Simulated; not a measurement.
# InSb: the cost of one run

Method: DFT PBEsol, scalar-relativistic, plane waves, PAW.

8 further runs of the same task are left out: 1 that didn't finish, 7 set aside as unsound or not needed.

### Step 1. The system as given

The structure is orthorhombic, space group Pmm2 (No. 25). The conventional cell has a = 3.041 Å, b = 6.147 Å, c = 3.139 Å, α = 90.00°, β = 90.00°, γ = 90.00°. Around In (site symmetry mm2) lie 4 In at 3.04 to 3.14 Å and 2 Sb at 3.18 Å. Sb (site symmetry mm2) is surrounded by 4 Sb at 3.04 to 3.14 Å and 2 In at 3.18 Å.

Structure file:

```xyz
2
Lattice="3.0415 0.0000 0.0000 0.0000 6.1468 0.0000 0.0000 0.0000 3.1394" Properties=species:S:1:pos:R:3 pbc="T T T"
In    0.0000    0.0000    3.1316
Sb    0.0000    3.0734    0.7926
```

Source of the structure: the Materials Project (structure only).

### Step 9. Setting up the map

The energy is mapped over two normal modes frozen in (zone-centre modes of the cell shown, which folds in the wave vector (1/2, 0, 1/2) of the primitive cell).

The axes are (1) amplitude of mode 1 (66i cm⁻¹), largest displacement: 11 values from −0.140 Å; (2) amplitude of mode 5 (21 cm⁻¹), largest displacement: 11 values from −0.488 Å.

Nothing else is relaxed (the cell and all other modes fixed). Energies count from the relaxed high-symmetry cell. Points are written as (first, second).

The patterns, per unit of each coordinate (Å):

```
atom      x1     y1     z1      x2     y2     z2
 In1   0.000  0.000  0.000   1.000  0.000  0.000
 In2   0.000  0.000  0.000   1.000  0.000  0.000
 Sb3   1.000  0.000  0.000  -0.943  0.000  0.000
 Sb4  -1.000  0.000  0.000  -0.943  0.000  0.000
```

(The set-up runs are not shown.)

### Step 10. The run at (−0.084 Å, −0.488 Å)

The input, input.yaml:

```yaml
crystal:
  lattice:
    - [-3.0173528359, 0.0, -3.1953196961]
    - [-3.0173528359, 0.0, 3.1953196961]
    - [0.0, 5.5874241783, 0.0]
  atoms:
    - { symbol: In, position: [0.1434610825, 1.0182654967, 0.0] }
    - { symbol: In, position: [0.6434656718, 0.518270086, 0.0] }
    - { symbol: Sb, position: [0.2500665627, 0.6252621485, 0.5] }
    - { symbol: Sb, position: [0.7222275911, 0.0974231769, 0.5] }
basis:
  ecutwfc: 420
kpoints:
  mp_grid: { grid: [10, 10, 8] }
hamiltonian:
  xc: pbesol
  pseudopotentials: { kind: paw, paw: { folder: soft_1 } }
scf:
  occupations: { method: gaussian, width: 0.15 }
output:
  forces: true
  stress: true
  eigenvalues: true
```

Started as:

```sh
dft run input.yaml --threads 4 --pin off --max-ram 8192MiB --backend cpu --events-out ev --progress --plain --runs-dir out
```

Q: Estimate wall time and peak memory on 4 threads of Arm Neoverse V1, shared host.

About 23 s, with a peak of 0.88 GiB.
